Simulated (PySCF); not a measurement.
# C₆H₉FOSe: vibronic structure

Aim: compute the vibronic structure of C₆H₉FOSe (`COC[C@@H]1[Se]CC=C1F`).

Computed with PySCF 2.14.0 and routines of our own; the level stands in each step. Atoms count from 0.

### 1 The starting structure

18 atoms, charge 0, multiplicity 1; geometry from: GFN2-xTB.

### 2 Vibronic structure: TDDFT BHandHLYP/def2-SV(P)

What the job is given:

```
{"job": {"kind": "vib", "xc": "BHandHLYP", "basis": "def2-SV(P)", "tda": false}, "charge": 0, "multiplicity": 1}
C     -3.090559     0.607953     0.222408
O     -1.807301     0.331955     0.720916
C     -1.051118    -0.531769    -0.090873
C      0.335087    -0.540320     0.533226
Se     0.829546     1.338018     0.898745
C      2.595930     1.013200     0.038848
C      2.505820    -0.330297    -0.591047
C      1.426243    -1.050693    -0.345140
F      1.242196    -2.289489    -0.849472
H     -3.040018     1.069400    -0.770797
H     -3.693405    -0.305679     0.160080
H     -3.549497     1.301992     0.922490
H     -1.487233    -1.541808    -0.113607
H     -1.002923    -0.147724    -1.121712
H      0.298632    -1.083049     1.483750
H      3.379626     1.048398     0.797741
H      2.786837     1.798012    -0.694228
H      3.313378    -0.681784    -1.212985
```

With the program's defaults for keys left out, this is: TDDFT BHandHLYP/def2-SV(P) vertical-gradient vibronic structure (displaced harmonic oscillators, Condon), gas phase.

Run with:

```console
> OMP_NUM_THREADS=1 python excited_run.py task.json out
```

This one command runs all jobs of the session in turn.

Standard output:

```text
final grid: 71144 points
cycle   1  E = -2809.6669190201  dE =  6.239e-01  |g| = 6.905e-01  |ddm| = 4.479e+00
cycle   2  E = -2809.6614851906  dE =  5.434e-03  |g| = 7.557e-01  |ddm| = 1.482e+00
cycle   3  E = -2809.7674378501  dE = -1.060e-01  |g| = 6.612e-02  |ddm| = 8.361e-01
cycle   4  E = -2809.7683496842  dE = -9.118e-04  |g| = 2.544e-02  |ddm| = 1.021e-01
cycle   5  E = -2809.7684845417  dE = -1.349e-04  |g| = 1.001e-02  |ddm| = 3.935e-02
cycle   6  E = -2809.7685090722  dE = -2.453e-05  |g| = 2.365e-03  |ddm| = 1.289e-02
cycle   7  E = -2809.7685104728  dE = -1.401e-06  |g| = 6.074e-04  |ddm| = 3.346e-03
cycle   8  E = -2809.7685105927  dE = -1.199e-07  |g| = 2.000e-04  |ddm| = 1.192e-03
cycle   9  E = -2809.7685106046  dE = -1.186e-08  |g| = 6.825e-05  |ddm| = 3.637e-04
cycle  10  E = -2809.7685106058  dE = -1.221e-09  |g| = 2.379e-05  |ddm| = 1.094e-04
cycle  11  E = -2809.7685106060  dE = -1.628e-10  |g| = 5.231e-06  |ddm| = 4.357e-05
converged SCF energy = -2809.7685106060

Singlet excitations (eV, f): 4.809 (0.0001)  6.327 (0.0116)  6.553 (0.0027)  6.990 (0.0025)  7.420 (0.0319)  7.665 (0.0080)

State S1  4.8093 eV  f = 0.00005  H->L 0.92
  relaxed dipole 0.977 D, largest gradient of the excitation energy 0.0919 Eh/bohr
  mode    cm-1        S   lambda/meV  Raman
    9    311.0    7.8478     302.6   1.000
    8    294.7    8.1442     297.6   0.932
   14    618.5    0.7831      60.1   0.395
   15    655.9    0.6741      54.8   0.382
   29   1182.8    0.2599      38.1   0.479
   11    451.4    0.4594      25.7   0.123
   18    899.1    0.2068      23.1   0.220
    4    107.2    1.6826      22.4   0.025
   30   1194.7    0.1413      20.9   0.266
   21   1027.5    0.1398      17.8   0.194
    7    235.2    0.5113      14.9   0.037
   24   1108.6    0.1041      14.3   0.169
  reorganisation energy 0.9904 eV, total S 24.268, 0-0 3.8189 eV

State S2  6.3271 eV  f = 0.01160  H->L+1 0.90
  relaxed dipole 5.310 D, largest gradient of the excitation energy 0.0882 Eh/bohr
  mode    cm-1        S   lambda/meV  Raman
   39   1735.3    0.5693     122.5   1.000
    7    235.2    3.5362     103.1   0.114
    4    107.2    7.3645      97.9   0.049
   29   1182.8    0.4773      70.0   0.390
   17    832.4    0.5173      53.4   0.209
   32   1275.5    0.3040      48.1   0.288
   23   1078.9    0.2765      37.0   0.188
   30   1194.7    0.1714      25.4   0.143
   18    899.1    0.1916      21.4   0.090
   14    618.5    0.2553      19.6   0.057
    8    294.7    0.4969      18.2   0.025
   10    351.9    0.3874      16.9   0.028
  reorganisation energy 0.7801 eV, total S 16.702, 0-0 5.5470 eV

State S5  7.4197 eV  f = 0.03186  H-1->L+1 0.70, H-2->L 0.12, H-3->L 0.12
  relaxed dipole 1.417 D, largest gradient of the excitation energy 0.1365 Eh/bohr
  mode    cm-1        S   lambda/meV  Raman
   39   1735.3    1.5245     328.0   1.000
   14    618.5    1.5296     117.3   0.127
    7    235.2    2.6734      78.0   0.032
    4    107.2    4.5181      60.1   0.011
    3     96.1    3.3055      39.4   0.007
   32   1275.5    0.2490      39.4   0.088
    9    311.0    0.9224      35.6   0.019
    8    294.7    0.6289      23.0   0.012
   19    985.5    0.1242      15.2   0.026
   13    560.5    0.1831      12.7   0.013
   16    782.9    0.1003       9.7   0.013
   12    513.4    0.1501       9.6   0.009
  reorganisation energy 0.8332 eV, total S 16.743, 0-0 6.5865 eV
  absorption maximum 7.349 eV, width 0.792 eV

State T1  4.1962 eV  f = 0.00000  H->L 0.91
  relaxed dipole 1.013 D, largest gradient of the excitation energy 0.0961 Eh/bohr
  mode    cm-1        S   lambda/meV  Raman
    9    311.0    8.2616     318.6   1.000
    8    294.7    8.5648     313.0   0.931
   14    618.5    1.0048      77.1   0.481
   15    655.9    0.8152      66.3   0.439
   29   1182.8    0.2489      36.5   0.436
   18    899.1    0.2386      26.6   0.241
   30   1194.7    0.1325      19.6   0.237
   11    451.4    0.3271      18.3   0.083
   21   1027.5    0.1398      17.8   0.185
    4    107.2    1.3198      17.5   0.019
   24   1108.6    0.0980      13.5   0.151
   32   1275.5    0.0832      13.2   0.169
  reorganisation energy 1.0287 eV, total S 24.174, 0-0 3.1676 eV
```

Run time: 86 s. Hardware: 1 thread of Arm Neoverse V1, shared host; peak memory 0.97 GiB.

The fields below are evaluated on a grid from the run's orbitals.

Frontier orbitals at BHandHLYP/def2-SV(P), with the share of their density that lies nearest to each atom:

| orbital | energy (eV) | lies on |
| --- | --- | --- |
| HOMO | -7.04 | Se4 81 % |
| LUMO | 1.44 | Se4 47 %; C3 13 %; C5, C7 about 8 % each |

ELF in a plane through or near 8 of the atoms.

Ten even steps from ' ' (0.00) to '@' (1.00):
```
                                                        
                                                        
                                                        
                  --====--..                            
                ::##%%%%##--    ::--..                  
                ..##**++%%==  ==@@@@@@                  
                  ==%%##++    ##@@@@@@                  
        ::++**====++....==..::**@@@@%%  ..%%@@%%..      
        ::**%%##==@@--==%%++%%..--++::  %%@@@@@@##      
          --**++::**==++**==%%--..**----%%@@@@@@++      
            ::##@@**....==++::::++####++::++##--        
          ..--++--**==--++**..  ++%%##==--++##--        
        ..--****==**%%--::++##  ::**--::%%@@@@@@==      
          ..--++++++++==--**%%--        **@@@@@@--      
            ..::::..--**##%%%%++        --##%%++        
                      --**##**--                        
                      ..::--::                          
                                                        
                                                        
                                                        
```
The map spans 12.6 Å across and 9.9 Å up, centred on the molecule. Atoms in the plane (x, y in Å): C0 (3.1, -0.5), C2 (1.0, 0.6), C5 (-2.6, -1.1), C6 (-2.6, 0.4), C7 (-1.5, 1.0), F8 (-1.4, 2.4), H10 (3.7, 0.4), H12 (1.4, 1.6).

log10 of the density (e/Å³) in the same plane.

Ten even steps from '0' (-4.0) to '9' (1.3):
```
0000000000000000000000000000
0000000000000000000000000000
0000000002332100000000000000
0000000135665411111000000000
0000001246887533333110000000
0000122357998644554321110000
0001234457887556775433321000
0002345667877667776445543100
0002456778887778976567754200
0002456787777778877678764200
0002346777666666788798754200
0002356787667665678798754200
0002456797778765566677754200
0002346676677765444456543100
0001244555667665332344432000
0000123334455544311122210000
0000011223344433200000000000
0000000001122221000000000000
0000000000001100000000000000
0000000000000000000000000000
```
The map spans 12.6 Å across and 9.9 Å up, centred on the molecule. Atoms in the plane (x, y in Å): C0 (3.1, -0.5), C2 (1.0, 0.6), C5 (-2.6, -1.1), C6 (-2.6, 0.4), C7 (-1.5, 1.0), F8 (-1.4, 2.4), H10 (3.7, 0.4), H12 (1.4, 1.6).

On the surface of density 0.002 e/bohr³ the electrostatic potential runs from -1.17 V near O1 to 0.81 V near H17.

### 3 Vibronic structure: TDA BLYP/3-21G

Settings changed since step 2:

```diff
@@ -1,2 +1,2 @@
-{"job": {"kind": "vib", "xc": "BHandHLYP", "basis": "def2-SV(P)", "tda": false}, "charge": 0, "multiplicity": 1}
+{"job": {"kind": "vib", "xc": "BLYP", "basis": "3-21G", "tda": true, "temperature": 200, "grid": 2, "nbright": 3}, "charge": 0, "multiplicity": 1}
 C     -3.090559     0.607953     0.222408
```

Level: TDA BLYP/3-21G vertical-gradient vibronic structure (displaced harmonic oscillators, Condon), gas phase.

Standard output:

```text
coarse grid: 71144 points
cycle   1  E = -2796.7736843910  dE = -1.332e+00  |g| = 7.770e-01  |ddm| = 4.470e+00
cycle   2  E = -2796.4355263941  dE =  3.382e-01  |g| = 1.508e+00  |ddm| = 2.979e+00
cycle   3  E = -2796.8884716997  dE = -4.529e-01  |g| = 2.274e-01  |ddm| = 2.163e+00
cycle   4  E = -2796.8989529450  dE = -1.048e-02  |g| = 8.067e-02  |ddm| = 3.504e-01
cycle   5  E = -2796.8996392346  dE = -6.863e-04  |g| = 5.550e-02  |ddm| = 1.576e-01
cycle   6  E = -2796.9004039659  dE = -7.647e-04  |g| = 1.176e-02  |ddm| = 7.391e-02
cycle   7  E = -2796.9004379948  dE = -3.403e-05  |g| = 3.290e-03  |ddm| = 1.699e-02
cycle   8  E = -2796.9004410385  dE = -3.044e-06  |g| = 6.145e-04  |ddm| = 5.366e-03
final grid: 151488 points
cycle   9  E = -2796.9004416232  dE =  9.540e-08  |g| = 9.762e-04  |ddm| = 2.429e-03
cycle  10  E = -2796.9004408767  dE =  7.465e-07  |g| = 1.913e-03  |ddm| = 3.448e-03
cycle  11  E = -2796.9004418246  dE = -9.479e-07  |g| = 4.336e-04  |ddm| = 2.525e-03
cycle  12  E = -2796.9004418749  dE = -5.029e-08  |g| = 4.614e-05  |ddm| = 5.085e-04
cycle  13  E = -2796.9004418753  dE = -4.156e-10  |g| = 6.592e-06  |ddm| = 5.864e-05
converged SCF energy = -2796.9004418753

Singlet excitations (eV, f): 4.376 (0.0036)  4.610 (0.0035)  5.398 (0.0299)  5.528 (0.0067)  5.620 (0.0061)  5.755 (0.0068)

State S1  4.3764 eV  f = 0.00360  H->L 0.64, H->L+1 0.36
  relaxed dipole 4.961 D, largest gradient of the excitation energy 0.0670 Eh/bohr
  mode    cm-1        S   lambda/meV  Raman
   39   1735.3    0.4171      89.7   1.000
    3     96.1    7.2570      86.5   0.053
   29   1182.8    0.4722      69.3   0.526
   13    560.5    0.6999      48.6   0.175
   23   1078.9    0.2964      39.6   0.275
   24   1108.6    0.2128      29.2   0.208
   32   1275.5    0.1556      24.6   0.202
   30   1194.7    0.1643      24.3   0.187
   18    899.1    0.2084      23.2   0.134
   17    832.4    0.2144      22.1   0.118
   10    351.9    0.4014      17.5   0.040
   21   1027.5    0.1354      17.2   0.114
  reorganisation energy 0.6040 eV, total S 14.795, 0-0 3.7724 eV

State S3  5.3980 eV  f = 0.02989  H-1->L 0.92
  relaxed dipole 7.691 D, largest gradient of the excitation energy 0.0938 Eh/bohr
  mode    cm-1        S   lambda/meV  Raman
    4    107.2   30.9022     410.8   0.536
    8    294.7    7.4205     271.1   0.972
    9    311.0    6.1110     235.6   0.892
   10    351.9    2.2711      99.1   0.424
   14    618.5    0.9097      69.8   0.525
    2     68.7    8.0076      68.2   0.057
   32   1275.5    0.4075      64.4   1.000
   15    655.9    0.6544      53.2   0.425
   39   1735.3    0.1929      41.5   0.876
   33   1336.2    0.2076      34.4   0.559
   11    451.4    0.3857      21.6   0.119
   34   1403.9    0.1127      19.6   0.335
  reorganisation energy 1.5127 eV, total S 59.489, 0-0 3.8853 eV

State T1  3.9482 eV  f = 0.00000  H->L 0.93
  relaxed dipole 1.161 D, largest gradient of the excitation energy 0.0950 Eh/bohr
  mode    cm-1        S   lambda/meV  Raman
    9    311.0    8.1592     314.6   1.000
    8    294.7    7.7507     283.2   0.853
   14    618.5    0.9483      72.7   0.460
   15    655.9    0.8902      72.4   0.485
    3     96.1    4.7205      56.3   0.055
    4    107.2    2.8175      37.5   0.041
   10    351.9    0.7196      31.4   0.113
   29   1182.8    0.2124      31.1   0.376
   13    560.5    0.3864      26.8   0.154
   21   1027.5    0.1829      23.3   0.245
   18    899.1    0.2042      22.8   0.209
    7    235.2    0.6992      20.4   0.049
  reorganisation energy 1.1123 eV, total S 28.714, 0-0 2.8359 eV
```

It took 48 s on 1 thread of Arm Neoverse V1, shared host; peak memory 0.81 GiB.

### 4 Summary of results

```
                                                                                            quantity                      value
S1: vertical, reorganisation, 0-0, total S (step 2, TDDFT BHandHLYP/def2-SV(P), modes from GFN2-xTB)  4.81, 0.99, 3.82 eV; 24.3
S2: vertical, reorganisation, 0-0, total S (step 2, TDDFT BHandHLYP/def2-SV(P), modes from GFN2-xTB)  6.33, 0.78, 5.55 eV; 16.7
S5: vertical, reorganisation, 0-0, total S (step 2, TDDFT BHandHLYP/def2-SV(P), modes from GFN2-xTB)  7.42, 0.83, 6.59 eV; 16.7
                          potential on the surface of density 0.002 e/bohr³, 1st and 99th percentile         -1.17 V and 0.81 V
            S1: vertical, reorganisation, 0-0, total S (step 3, TDA BLYP/3-21G, modes from GFN2-xTB)  4.38, 0.60, 3.77 eV; 14.8
            S3: vertical, reorganisation, 0-0, total S (step 3, TDA BLYP/3-21G, modes from GFN2-xTB)  5.40, 1.51, 3.89 eV; 59.5
            T1: vertical, reorganisation, 0-0, total S (step 3, TDA BLYP/3-21G, modes from GFN2-xTB)  3.95, 1.11, 2.84 eV; 28.7
```

In words: Steps that list no spin-orbit terms leave them out, which matters at and beside the heavy atoms. In steps 2, 3 the harmonic model is doubtful. Where the total S runs above about 15, the geometry moves far on excitation and the harmonic model is stretched, so its 0-0 value is in doubt. The vibronic model keeps the ground-state modes (from xTB) and shifts them along the gradient alone, so it can miss much of the relaxation that a full optimisation finds.
